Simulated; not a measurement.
**La2BN: one candidate of a structure search**

The task: take a trial cell of La2BN to zero force and stress.

Method: DFT PBE, scalar-relativistic, plane waves, PAW.

2 further runs of the same task are left out: 1 that didn't finish, 1 set aside as unsound or not needed.

## 1. Starting point

Symmetry: P6/mmm, No. 191, hexagonal system. Conventional cell: a = 4.949 Å, b = 4.949 Å, c = 4.433 Å, α = 90.00°, β = 90.00°, γ = 120.00°. Around La (site symmetry -6m2) lie 3 B at 2.86 Å and 3 La at 2.86 Å. B (site symmetry 6/mmm) has 2 N at 2.22 Å and 6 La at 2.86 Å as nearest neighbours. N (site symmetry 6/mmm) is surrounded by 2 B at 2.22 Å.

As a file:

```
La B N
1.0
     4.94879    0.00000    0.00000
    -2.47439    4.28577    0.00000
     0.00000    0.00000    4.43261
La B N
2 1 1
Direct
  0.33333 0.66667 0.50000
  0.66667 0.33333 0.50000
  0.00000 0.00000 0.50000
  0.00000 0.00000 0.00000
```

A structure generator made this guess: random cell by space group and Wyckoff sites (P6/mmm, No. 191). Its size is a rough estimate.

## 2. Probe: one point on a coarse mesh

The input, input.yaml:

```yaml
crystal:
  lattice:
    - [4.94878581, 0.0, 0.0]
    - [-2.4743929, 4.28577423, 0.0]
    - [0.0, 0.0, 4.4326093]
  atoms:
    - { symbol: La, position: [0.33333333, 0.66666667, 0.5] }
    - { symbol: La, position: [0.66666667, 0.33333333, 0.5] }
    - { symbol: B, position: [0.0, 0.0, 0.5] }
    - { symbol: "N", position: [0.0, 0.0, 0.0] }
basis:
  ecutwfc: 420
kpoints:
  mp_grid: { grid: [6, 6, 4] }
hamiltonian:
  xc: pbe
scf:
  occupations: { method: gaussian, width: 0.1 }
  lower_state_search: "off"
output:
  forces: true
  stress: true
  eigenvalues: true
```

On the command line:

```bash
$ dft run input.yaml --threads 1 --pin off --max-ram 2048MiB --backend cpu --events-out ev --progress --plain --runs-dir out
```

Output, cut to the lines that bear on the results:

```text
Warning: RAYON_NUM_THREADS=1 ignored (pool sized by the plan → 1); use --threads N
[...]
Pseudopotentials: kind: paw
Pseudopotential: La, paw, valence charge 11, recommended cutoff 420 eV (normal), La.paw
Pseudopotential: B, paw, valence charge 3, recommended cutoff 420 eV (normal), B.paw
Pseudopotential: N, paw, valence charge 5, recommended cutoff 420 eV (normal), N.paw
Functional definition: PBE
[...]
Crystal: 4 atoms, lattice volume = 94.013 Å³
Basis set: ecut = 420 eV, 1797 PW (Γ), exchange–correlation on 72×72×60 points (8 copies of the dense FFT grid, shifted against one another)
Bands: 19, of which v1, the nominal top of the filled ones, is band 15 counted from 1 (14 counted from 0)
Symmetry: 24 space group operations
[...]
Entropy (-TS):   -0.021902 eV (-5.476 meV/atom)
Fermi energy:    9.479692 eV
[...]
--- Forces (eV/Å), atoms counted from 1 ---
  atom   1  La     0.00000000    -0.00000000     0.00000000
  atom   2  La     0.00000000     0.00000000     0.00000000
  atom   3  B     -0.00000000     0.00000000     0.00000000
  atom   4  N      0.00000000     0.00000000     0.00000000
[...]
--- Stress (GPa, compression-positive) ---
        1.171868      -0.000000       0.000000
        0.000000       1.171868       0.000000
        0.000000       0.000000     -17.748032
  P = ⅓ Tr σ = -5.1348 GPa (-51.348 kbar)
--- Band table (eV; the first three rows and the last of 21) ---
  k-point 0: bands = ["-23.8928", "-22.4727", "-8.7094", "-8.7094", "-7.4598", "-6.3059", "-5.6918", "-5.6918", "-3.2562", "4.7450", "6.3045", "7.3455", "7.3455", "8.4490", "9.9303", "9.9303", "9.9803", "9.9803", "10.7452"]
[...]
```

Wall time 3.8 s (1 thread of Intel Xeon Platinum 8375C at 2.90GHz (Ice Lake), shared host); peak memory 0.4 GiB.

From the probe: pressure -5.1 GPa, largest force 0.00 eV/Å, gap on this mesh none (metal). A guess like this is first relaxed loosely on the coarse mesh.

## 3. A loose first relaxation

Changes to input.yaml since step 2:

```diff
@@ -23 +23,6 @@
   eigenvalues: true
+relax:
+  adjacent_minimum: "off"
+  f_tol: 0.04
+  max_steps: 70
+  cell: { stress_tol: 0.4 }
```

On the command line:

```bash
$ dft run input.yaml --threads 1 --pin off --max-ram 2048MiB --backend cpu --events-out ev --progress --plain --runs-dir out
```

Output:

```text
Warning: RAYON_NUM_THREADS=1 ignored (pool sized by the plan → 1); use --threads N
Engine: dft, x86_64-unknown-linux-gnu
[... 5 set-up lines as earlier in the session ...]
  parameter kappa = 0.804
  parameter beta = 0.06672455060314922
  exchange = pbe_x(kappa = kappa, mu = beta*pi^2/3)
  correlation = pbe_c(beta = beta)
Crystal: 4 atoms, lattice volume = 94.013 Å³
Basis set: ecut = 420 eV, 1797 PW (Γ), exchange–correlation on 72×72×60 points (8 copies of the dense FFT grid, shifted against one another)
Bands: 19, of which v1, the nominal top of the filled ones, is band 15 counted from 1 (14 counted from 0)
[... 1 set-up line as earlier in the session ...]
Space group: P6/mmm (ITA 191), of the structure as read, at distance tolerance 4.5e-5 Å
k-points: 21 of 144
Non-local potential: La, projectors of the file, l = 0: 3, l = 1: 2, l = 2: 2, l = 3: 3
Non-local potential: B, projectors of the file, l = 0: 2, l = 1: 2, l = 2: 1
Non-local potential: N, projectors of the file, l = 0: 2, l = 1: 2, l = 2: 1
PAW form: soft (Blöchl's): semilocal exchange-correlation on the pseudo side does not see the compensation charge
PAW one-centre angular grid: La, 590 points (default); XC on 64 Gauss nodes
PAW one-centre angular grid: B, 110 points (default); XC on 64 Gauss nodes
PAW one-centre angular grid: N, 110 points (default); XC on 64 Gauss nodes
Initial density: superposition of atomic densities (neutral atoms: chi_scale 0, normalization atom), corrected by the library's trained network
Initial wavefunctions: pseudopotential atomic-orbital guess
Functional: x = pbe(κ = 0.804, μ = 0.2195149727645171), c = pbe(β = 0.06672455060314922)
SCF iter   1: F=—  HF=-13034.957864 eV  |F-HF|=—  |Δ(HF+E_count)|=         —  Δρ=8.70e-3  dr2=6.15e-2  ethr=1.77e-3  ⟨swp⟩=4.6  Hψ=1877  notcnv=0
preconditioner: auto → Kerker (q_TF=auto, 2.255 Å⁻¹)  [metal: Δε(μ)=0.032 eV  Ē_g=10.454 eV  σ=0.100 eV  W_gap=0.18  n_scr=20 (ndim 8)  ℏωp=19.5 eV  f_vac=0.000  D(μ)=4.51/eV (n_scr^D=46)]
SCF iter   2: F=—  HF=-13034.950987 eV  |F-HF|=—  |Δ(HF+E_count)|=   6.88e-3  Δρ=4.23e-3  dr2=1.16e-2  ethr=2.05e-4  ⟨swp⟩=2.3  Hψ=819  notcnv=0
SCF iter   3: F=—  HF=-13034.951525 eV  |F-HF|=—  |Δ(HF+E_count)|=   5.39e-4  Δρ=1.01e-3  dr2=1.25e-3  ethr=3.86e-5  ⟨swp⟩=2.6  Hψ=698  notcnv=0
SCF iter   4: F=—  HF=-13034.951749 eV  |F-HF|=—  |Δ(HF+E_count)|=   2.23e-4  Δρ=2.75e-4  dr2=1.70e-4  ethr=4.15e-6  ⟨swp⟩=2.2  Hψ=680  notcnv=0
SCF iter   5: F=—  HF=-13034.951770 eV  |F-HF|=—  |Δ(HF+E_count)|=   2.11e-5  Δρ=7.60e-5  dr2=9.35e-6  ethr=5.67e-7  ⟨swp⟩=2.7  Hψ=635  notcnv=0
SCF iter   6: F=—  HF=-13034.951772 eV  |F-HF|=—  |Δ(HF+E_count)|=   1.65e-6  Δρ=1.35e-5  dr2=2.34e-7  ethr=3.12e-8  ⟨swp⟩=2.0  Hψ=628  notcnv=0
SCF iter   7: F=-13034.951772 eV  HF=-13034.951772 eV  |F-HF|=4.26e-9  |Δ(HF+E_count)|=   7.57e-8  Δρ=2.51e-6  dr2=6.06e-9  ethr=3.33e-10  ⟨swp⟩=7.7  Hψ=1957  notcnv=0
SCF 1 converged in 7 iterations: F = -13034.951772 eV  dr2 = 6.06e-9
relax step   1: F+E_penalty+E_count = -13034.95177163 eV  Δ(F+E_penalty+E_count) = +0.000e0 eV  max|allowed force component| = 3.053e-16 eV/Å  Δτ_max = 0.0000 Å  P = -5.135 GPa  Ω = 94.013 Å³  (7 SCF iters, dr2 threshold 1.00e-7 eV, accepted)
Crystal: 4 atoms, lattice volume = 90.034 Å³
Basis set: ecut = 420 eV, 1725 PW (Γ), exchange–correlation on 72×72×60 points (8 copies of the dense FFT grid, shifted against one another)
Initial density: handed on by an earlier stage of this run
Initial wavefunctions: those handed on with the density
iter 1 solved again at ethr=1.01e-3 eV; its pass at ethr=3.10e-3 eV (dr2=3.03e-1 eV) is discarded
SCF iter   1: F=—  HF=-13035.505319 eV  |F-HF|=—  |Δ(HF+E_count)|=         —  Δρ=1.25e-2  dr2=3.08e-1  ethr=1.01e-3  ⟨swp⟩=1.0  Hψ=3196  notcnv=0
preconditioner: auto → Kerker (q_TF=auto, 2.272 Å⁻¹)  [metal: Δε(μ)=0.013 eV  Ē_g=10.501 eV  σ=0.100 eV  W_gap=0.07  n_scr=20 (ndim 8)  ℏωp=20.0 eV  f_vac=0.000  D(μ)=4.61/eV (n_scr^D=46)]
SCF iter   2: F=—  HF=-13035.473032 eV  |F-HF|=—  |Δ(HF+E_count)|=   3.23e-2  Δρ=3.21e-3  dr2=2.14e-2  ethr=1.01e-3  ⟨swp⟩=2.3  Hψ=511  notcnv=0
SCF iter   3: F=—  HF=-13035.470837 eV  |F-HF|=—  |Δ(HF+E_count)|=   2.20e-3  Δρ=1.26e-3  dr2=1.34e-3  ethr=7.14e-5  ⟨swp⟩=2.0  Hψ=516  notcnv=0
SCF iter   4: F=—  HF=-13035.470779 eV  |F-HF|=—  |Δ(HF+E_count)|=   5.85e-5  Δρ=2.39e-4  dr2=8.41e-5  ethr=4.47e-6  ⟨swp⟩=2.0  Hψ=698  notcnv=0
SCF iter   5: F=—  HF=-13035.470826 eV  |F-HF|=—  |Δ(HF+E_count)|=   4.72e-5  Δρ=7.28e-5  dr2=5.11e-6  ethr=2.80e-7  ⟨swp⟩=2.0  Hψ=524  notcnv=0
SCF iter   6: F=-13035.470828 eV  HF=-13035.470828 eV  |F-HF|=7.15e-8  |Δ(HF+E_count)|=   1.55e-6  Δρ=1.25e-5  dr2=1.64e-7  ethr=1.33e-9  ⟨swp⟩=8.4  Hψ=2488  notcnv=0
SCF 2 converged in 6 iterations: F = -13035.470828 eV  dr2 = 1.64e-7
relax step   2: F+E_penalty+E_count = -13035.47082779 eV  Δ(F+E_penalty+E_count) = -5.191e-1 eV  max|allowed force component| = 1.527e-16 eV/Å  Δτ_max = 0.0000 Å  P = -5.642 GPa  Ω = 90.034 Å³  energy of the carried Pulay correction = +2.995e-3 eV  (6 SCF iters, dr2 threshold 4.00e-7 eV, accepted)
Crystal: 4 atoms, lattice volume = 85.702 Å³
Basis set: ecut = 420 eV, 1675 PW (Γ), exchange–correlation on 72×72×60 points (8 copies of the dense FFT grid, shifted against one another)
iter 1 solved again at ethr=1.05e-3 eV; its pass at ethr=3.10e-3 eV (dr2=3.16e-1 eV) is discarded
SCF iter   1: F=—  HF=-13036.039666 eV  |F-HF|=—  |Δ(HF+E_count)|=         —  Δρ=1.27e-2  dr2=3.18e-1  ethr=1.05e-3  ⟨swp⟩=1.0  Hψ=3573  notcnv=0
preconditioner: auto → Kerker (q_TF=auto, 2.290 Å⁻¹)  [metal: Δε(μ)=0.017 eV  Ē_g=10.652 eV  σ=0.100 eV  W_gap=0.09  n_scr=20 (ndim 8)  ℏωp=20.5 eV  f_vac=0.000  D(μ)=3.31/eV (n_scr^D=26)]
SCF iter   2: F=—  HF=-13036.001599 eV  |F-HF|=—  |Δ(HF+E_count)|=   3.81e-2  Δρ=3.99e-3  dr2=3.39e-2  ethr=1.05e-3  ⟨swp⟩=2.6  Hψ=511  notcnv=0
SCF iter   3: F=—  HF=-13035.997554 eV  |F-HF|=—  |Δ(HF+E_count)|=   4.04e-3  Δρ=1.48e-3  dr2=1.81e-3  ethr=1.13e-4  ⟨swp⟩=2.1  Hψ=575  notcnv=0  defer=1
SCF iter   4: F=—  HF=-13035.997393 eV  |F-HF|=—  |Δ(HF+E_count)|=   1.61e-4  Δρ=3.92e-4  dr2=3.32e-4  ethr=6.02e-6  ⟨swp⟩=2.0  Hψ=709  notcnv=0  defer=1
SCF iter   5: F=—  HF=-13035.997389 eV  |F-HF|=—  |Δ(HF+E_count)|=   4.80e-6  Δρ=1.26e-4  dr2=2.13e-5  ethr=1.11e-6  ⟨swp⟩=2.0  Hψ=519  notcnv=0  defer=1
SCF iter   6: F=—  HF=-13035.997389 eV  |F-HF|=—  |Δ(HF+E_count)|=   5.72e-7  Δρ=4.84e-5  dr2=2.69e-6  ethr=7.11e-8  ⟨swp⟩=2.0  Hψ=569  notcnv=0  defer=1
SCF iter   7: F=-13035.997389 eV  HF=-13035.997389 eV  |F-HF|=1.06e-7  |Δ(HF+E_count)|=   3.93e-7  Δρ=1.15e-5  dr2=1.89e-7  ethr=1.33e-9  ⟨swp⟩=8.9  Hψ=2522  notcnv=0
SCF 3 converged in 7 iterations: F = -13035.997389 eV  dr2 = 1.89e-7
relax step   3: F+E_penalty+E_count = -13035.99738936 eV  Δ(F+E_penalty+E_count) = -5.266e-1 eV  max|allowed force component| = 2.359e-16 eV/Å  Δτ_max = 0.0000 Å  P = -5.696 GPa  Ω = 85.702 Å³  energy of the carried Pulay correction = +6.417e-3 eV  (7 SCF iters, dr2 threshold 4.00e-7 eV, accepted)
[... from here on, the SCF cycles and remarks between the steps are left out ...]
relax step   4: F+E_penalty+E_count = -13036.51986562 eV  Δ(F+E_penalty+E_count) = -5.225e-1 eV  max|allowed force component| = 6.476e-17 eV/Å  Δτ_max = 0.0000 Å  P = -5.360 GPa  Ω = 81.278 Å³  energy of the carried Pulay correction = +1.009e-2 eV  (7 SCF iters, dr2 threshold 4.00e-7 eV, accepted)
relax step   5: F+E_penalty+E_count = -13037.05182916 eV  Δ(F+E_penalty+E_count) = -5.320e-1 eV  max|allowed force component| = 8.327e-17 eV/Å  Δτ_max = 0.0000 Å  P = -4.760 GPa  Ω = 77.033 Å³  energy of the carried Pulay correction = +1.380e-2 eV  (7 SCF iters, dr2 threshold 4.00e-7 eV, accepted)
relax step   6: F+E_penalty+E_count = -13037.60094826 eV  Δ(F+E_penalty+E_count) = -5.491e-1 eV  max|allowed force component| = 6.939e-17 eV/Å  Δτ_max = 0.0000 Å  P = -3.786 GPa  Ω = 73.021 Å³  energy of the carried Pulay correction = +1.748e-2 eV  (8 SCF iters, dr2 threshold 4.00e-7 eV, accepted)
relax step   7: F+E_penalty+E_count = -13038.12741083 eV  Δ(F+E_penalty+E_count) = -5.265e-1 eV  max|allowed force component| = 9.714e-17 eV/Å  Δτ_max = 0.0000 Å  P = -1.602 GPa  Ω = 69.262 Å³  energy of the carried Pulay correction = +2.109e-2 eV  (7 SCF iters, dr2 threshold 4.00e-7 eV, accepted)
relax step   8: F+E_penalty+E_count = -13038.41117810 eV  Δ(F+E_penalty+E_count) = -2.838e-1 eV  max|allowed force component| = 1.249e-16 eV/Å  Δτ_max = 0.0000 Å  P = +4.848 GPa  Ω = 66.583 Å³  energy of the carried Pulay correction = +2.375e-2 eV  (7 SCF iters, dr2 threshold 4.00e-7 eV, accepted)
relax step   9: F+E_penalty+E_count = -13038.45407937 eV  Δ(F+E_penalty+E_count) = -4.290e-2 eV  max|allowed force component| = 9.714e-17 eV/Å  Δτ_max = 0.0000 Å  P = -1.158 GPa  Ω = 71.015 Å³  energy of the carried Pulay correction = +1.930e-2 eV  (6 SCF iters, dr2 threshold 4.00e-7 eV, accepted)
relax step  10: F+E_penalty+E_count = -13038.45880458 eV  Δ(F+E_penalty+E_count) = -4.725e-3 eV  max|allowed force component| = 7.401e-17 eV/Å  Δτ_max = 0.0000 Å  P = +0.042 GPa  Ω = 70.294 Å³  energy of the carried Pulay correction = +2.000e-2 eV  (6 SCF iters, dr2 threshold 4.00e-7 eV, accepted)
Basis set: ecut = 420 eV, 1347 PW (Γ), exchange–correlation on 72×72×40 points (8 copies of the dense FFT grid, shifted against one another)
Initial wavefunctions: pseudopotential atomic-orbital guess (no wavefunctions were taken with the density)
iter 1 solved again at ethr=6.89e-8 eV; its pass at ethr=3.10e-3 eV (dr2=2.07e-5 eV) is discarded
SCF iter   1: F=—  HF=-13038.463693 eV  |F-HF|=—  |Δ(HF+E_count)|=         —  Δρ=3.83e-4  dr2=1.35e-5  ethr=6.89e-8  ⟨swp⟩=4.4  Hψ=3358  notcnv=0
preconditioner: auto → none  [metal: Δε(μ)=0.055 eV  Ē_g=11.727 eV  σ=0.100 eV  W_gap=0.30  n_scr=8 (ndim 8)  ℏωp=22.6 eV  f_vac=0.000  D(μ)=2.58/eV (n_scr^D=26)]
SCF iter   2: F=—  HF=-13038.463792 eV  |F-HF|=—  |Δ(HF+E_count)|=   9.92e-5  Δρ=1.91e-4  dr2=2.59e-6  ethr=4.49e-8  ⟨swp⟩=2.0  Hψ=564  notcnv=0
SCF iter   3: F=—  HF=-13038.463811 eV  |F-HF|=—  |Δ(HF+E_count)|=   1.88e-5  Δρ=3.69e-5  dr2=6.04e-7  ethr=8.62e-9  ⟨swp⟩=2.0  Hψ=664  notcnv=0
SCF iter   4: F=—  HF=-13038.463812 eV  |F-HF|=—  |Δ(HF+E_count)|=   5.54e-7  Δρ=5.87e-6  dr2=2.12e-8  ethr=2.01e-9  ⟨swp⟩=2.0  Hψ=584  notcnv=0
iter 5 did not close the SCF: its close was put off for the readings that it lacked (scf_convergence_deferred on its scf_iter line)
SCF iter   5: F=-13038.463812 eV  HF=-13038.463812 eV  |F-HF|=1.60e-9  |Δ(HF+E_count)|=   9.18e-9  Δρ=2.03e-6  dr2=8.80e-10  ethr=7.07e-11  ⟨swp⟩=2.2  Hψ=694  notcnv=0
SCF iter   6: F=-13038.463812 eV  HF=-13038.463812 eV  |F-HF|=6.73e-11  |Δ(HF+E_count)|=   1.79e-9  Δρ=4.57e-7  dr2=5.50e-11  ethr=2.93e-12  ⟨swp⟩=3.7  Hψ=1698  notcnv=0
SCF 11 converged in 6 iterations: F = -13038.463812 eV  dr2 = 5.50e-11
relax step  11: F+E_penalty+E_count = -13038.46381153 eV  Δ(F+E_penalty+E_count) = -5.007e-3 eV  max|allowed force component| = 1.156e-16 eV/Å  Δτ_max = 0.0000 Å  P = +0.119 GPa  Ω = 70.294 Å³  stress off target by 2.19e-1 GPa  SCF on the basis re-selected at this cell (its energy is not comparable with the rows above)  (6 SCF iters)
basis re-selected at this cell: Δ(F+E_penalty+E_count) = -5.007e-3 eV, ΔP = +0.077 GPa vs the last step (what re-selecting the basis moved, of the pressure what is left beyond the Pulay correction that the steps carried, after the strain that the cell walked since its last selection, with what the two solves' SCF thresholds leave and, on support functions, any second-order correction that the steps lacked; it is no measure of the basis error at this ecutwfc). The dense FFT grid was sized anew with the basis: this SCF ran on 36×36×20 points, the steps before it on 36×36×30, so part of this shift can come from that change (see relax.cell in the input reference). This SCF's stress stands 2.19e-1 GPa from its target on what of the cell is left free (relax.cell.stress_tol is 4.00e-1 GPa) and its largest allowed force component is 1.16e-16 eV/Å (relax.f_tol is 4.00e-2 eV/Å): within both
SCF converged after 6 iterations
Free energy (F): -13038.463812 eV
Harris-Foulkes:  -13038.463812 eV  (|F-HF|=6.73e-11)
Internal energy: -13038.450921 eV  (E = F + TS)
E sigma→0 (E₀):  -13038.457366 eV
Entropy (-TS):   -0.012890 eV (-3.223 meV/atom)
Fermi energy:    14.239789 eV
--- Per-component energies (eV) ---
  E_band       = 19.252754
  E_kinetic    = 575.566832
  E_local      = -689.261112  (includes V_loc(G=0)·N_el)
  E_nonlocal   = 249.422074
  E_hartree    = 223.144887
  E_xc         = -373.896832
  E_vxc        = -414.225819  (∫ρ·V_xc dr)
  E_paw        = -11039.769976  (= ΣΔE_a)
  E_vpaw       = -148.539080  (= ΣTr[D̂ρ^β])
  E_aug_tail   = 0.000089  (compensation charges beyond the density's cutoff)
  E_ewald      = -1983.656885
  E_smearing   = -0.012890  (= −TS)
  E_closure    = 0.000000  (closes the sum)
  Σ components = -13038.463812   (vs F -13038.463812, Δ=0.00e0)
--- Forces (eV/Å), atoms counted from 1 ---
  atom   1  La     0.00000000     0.00000000     0.00000000
  atom   2  La     0.00000000    -0.00000000     0.00000000
  atom   3  B      0.00000000     0.00000000     0.00000000
  atom   4  N      0.00000000    -0.00000000     0.00000000
  max |Σ_I F_I| component: 5.55e-17 eV/Å
--- Stress (GPa, compression-positive) ---
        0.218667       0.000000       0.000000
       -0.000000       0.218667       0.000000
        0.000000       0.000000      -0.081006
  P = ⅓ Tr σ = 0.1188 GPa (1.188 kbar)
--- Band table (eV; the first three rows and the last of 21) ---
  k-point 0: bands = ["-18.9891", "-18.1082", "-3.6518", "-3.6518", "-3.2642", "-1.4778", "-1.4778", "-0.2616", "0.3683", "5.6205", "8.1058", "8.1058", "12.3607", "13.1809", "14.9156", "15.6871", "15.7672", "15.7672", "15.8856"]
  k-point 1: bands = ["-18.6390", "-17.7678", "-3.3177", "-3.3177", "-3.2037", "-2.4381", "-1.8571", "-1.1705", "-1.1705", "4.4464", "8.8305", "8.8305", "13.6552", "13.6552", "13.9222", "15.0088", "15.0088", "15.9654", "15.9856"]
  k-point 2: bands = ["-18.2446", "-17.3858", "-4.6254", "-3.6248", "-2.9470", "-2.9470", "-2.5265", "-0.8341", "-0.8341", "3.4327", "10.0361", "10.0361", "11.7970", "11.7970", "12.9576", "12.9576", "15.6095", "15.6283", "16.0141"]
  k-point 20: bands = ["-17.8360", "-17.8360", "-4.0992", "-4.0992", "-3.3302", "-2.6891", "-1.8807", "-1.8807", "-0.3116", "3.6382", "9.9959", "9.9959", "11.4775", "13.4206", "13.4206", "14.3557", "14.3557", "14.5096", "15.4616"]
--- Relaxed structure (10 steps of the walk, 10 accepted, 1 SCFs on fresh bases) ---
  F+E_penalty+E_count = -13038.46381153 eV   max|allowed force component| = 1.156e-16 eV/Å   (the final SCF, on the basis selected at the relaxed cell)
  cell:  # Å, volume = 70.2943 Å³
    - [5.2494042868160395, -3.0621099679205498e-9, 0.0]
    - [-2.624702140756155, 4.546117468648679, 0.0]
    - [0.0, 0.0, 2.9455689847907722]
  atoms:
    - { symbol: La, position: [0.33333333333333326, 0.6666666666666665, 0.4999999999999999] }
    - { symbol: La, position: [0.6666666666666665, 0.33333333333333326, 0.4999999999999999] }
    - { symbol: B, position: [-5.348298183653787e-35, -3.346925190092976e-34, 0.4999999999999999] }
    - { symbol: N, position: [4.2412092557744285e-34, -3.0660643317935322e-34, 0.0] }
```

It took 35 s on 1 thread of Intel Xeon Platinum 8375C at 2.90GHz (Ice Lake), shared host; peak memory 0.43 GiB.

Step by step:

```csv
step,energy from step 1 (eV/cell),largest force component (eV/Å),pressure (GPa),volume (Å³)
1,0.0000,0.0000,-5.13,94.01
2,-0.5191,0.0000,-5.64,90.03
3,-1.0456,0.0000,-5.70,85.70
4,-1.5681,0.0000,-5.36,81.28
5,-2.1001,0.0000,-4.76,77.03
6,-2.6492,0.0000,-3.79,73.02
7,-3.1756,0.0000,-1.60,69.26
8,-3.4594,0.0000,4.85,66.58
9,-3.5023,0.0000,-1.16,71.02
10,-3.5070,0.0000,0.04,70.29
11,-3.5120,0.0000,0.12,70.29
```

Step 1 is the start. Step 11 repeats the geometry before it on a plane-wave basis chosen anew for that cell, so its energy need not be comparable with the rows above.

|  | before | after | change |
| --- | --- | --- | --- |
| a (Å) | 4.949 | 5.249 | +6.1 % |
| b (Å) | 4.949 | 5.249 | +6.1 % |
| c (Å) | 4.433 | 2.946 | -33.5 % |
| volume (Å³/atom) | 23.50 | 17.57 | -25.2 % |
| shortest distance (Å) | 2.216 | 1.473 | -33.5 % |
| space group (0.01 Å) | P6/mmm | P6/mmm | same |

Forces and stress were held to the start's 24 operations: a distortion of lower symmetry was not tested.

(Continued in part 2 of 4.)
